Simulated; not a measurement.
This script makes vertical energies of changing the electron count of CH6B2S, SMILES BCBS with the Python package of the program (0.2.0).

The script, `ip.py`:
```python
"""Removing and adding an electron on CH6B2S at fixed geometry."""

import dft as az


def total_energy(molecule, charge=0, unpaired=0):
    calc = molecule.calculation().basis(gaussian="def2-SVPD").functional("r2scan0")
    if charge:
        calc = calc.charge(charge)
    if unpaired:
        calc = calc.spin("collinear", total=unpaired)
    report = calc.run(threads=1, pin="off").report
    if report["published_state_doubts"]:
        print("  doubts:", report["published_state_doubts"])
    return report["free_energy_ev"]

GEOMETRY = """
B    -0.77600    1.27370   -0.04460
C    -0.29680    0.06090    0.75700
B     0.93190   -0.56350    0.00480
S     0.97070   -2.31550   -0.64660
H    -1.22620    1.17740   -1.17680
H    -0.84090    2.40340    0.44500
H     0.03140    0.38350    1.78250
H    -1.06550   -0.67270    0.82740
H     1.95200    0.09160   -0.08330
H     0.40260   -1.89000   -1.86240
"""


def main() -> None:
    molecule = az.Crystal.molecule()
    for line in GEOMETRY.strip().splitlines():
        symbol, *xyz = line.split()
        molecule = molecule.atom(symbol, [float(v) for v in xyz])

    # total-energy differences at one geometry
    parent = total_energy(molecule, 0, 0)
    cation = total_energy(molecule, 1, 1)
    print(f"E(N)   = {parent:.5f} eV")
    print(f"E(N-1) = {cation:.5f} eV  (1 unpaired)")
    print(f"vertical ionisation energy {cation - parent:.3f} eV")
    anion = total_energy(molecule, -1, 1)
    print(f"E(N+1) = {anion:.5f} eV  (1 unpaired)")
    print(f"vertical electron affinity {parent - anion:.3f} eV" + ("" if anion < parent else " (unbound in this basis)"))
    print(f"fundamental gap IP - EA = {cation + anion - 2 * parent:.3f} eV")


if __name__ == "__main__":
    main()
```

What does it cost to change the electron count at this fixed geometry?

At this unrelaxed geometry removing an electron costs 9.26 eV and adding one releases 0.68 eV.

The run itself:

Running `python ip.py` prints:
```text
E(N)   = -13314.42298 eV
E(N-1) = -13305.16220 eV  (1 unpaired)
vertical ionisation energy 9.261 eV
E(N+1) = -13315.09904 eV  (1 unpaired)
vertical electron affinity 0.676 eV
fundamental gap IP - EA = 8.585 eV
```

What to keep in mind:
- Total energies depend on the basis set; only differences at equal settings carry meaning.
- The geometry is a force-field or estimated start, not a minimum of this method, and the basis set is short of its limit. All parts are taken at fixed geometry, without zero-point energy. At an unrelaxed start these energies can be a whole eV from those at the minimum, and a small affinity can change sign.
- Wall time of the script: 42 s on 1 thread of Arm Neoverse V1 (shared host), peak memory 0.44 GiB.
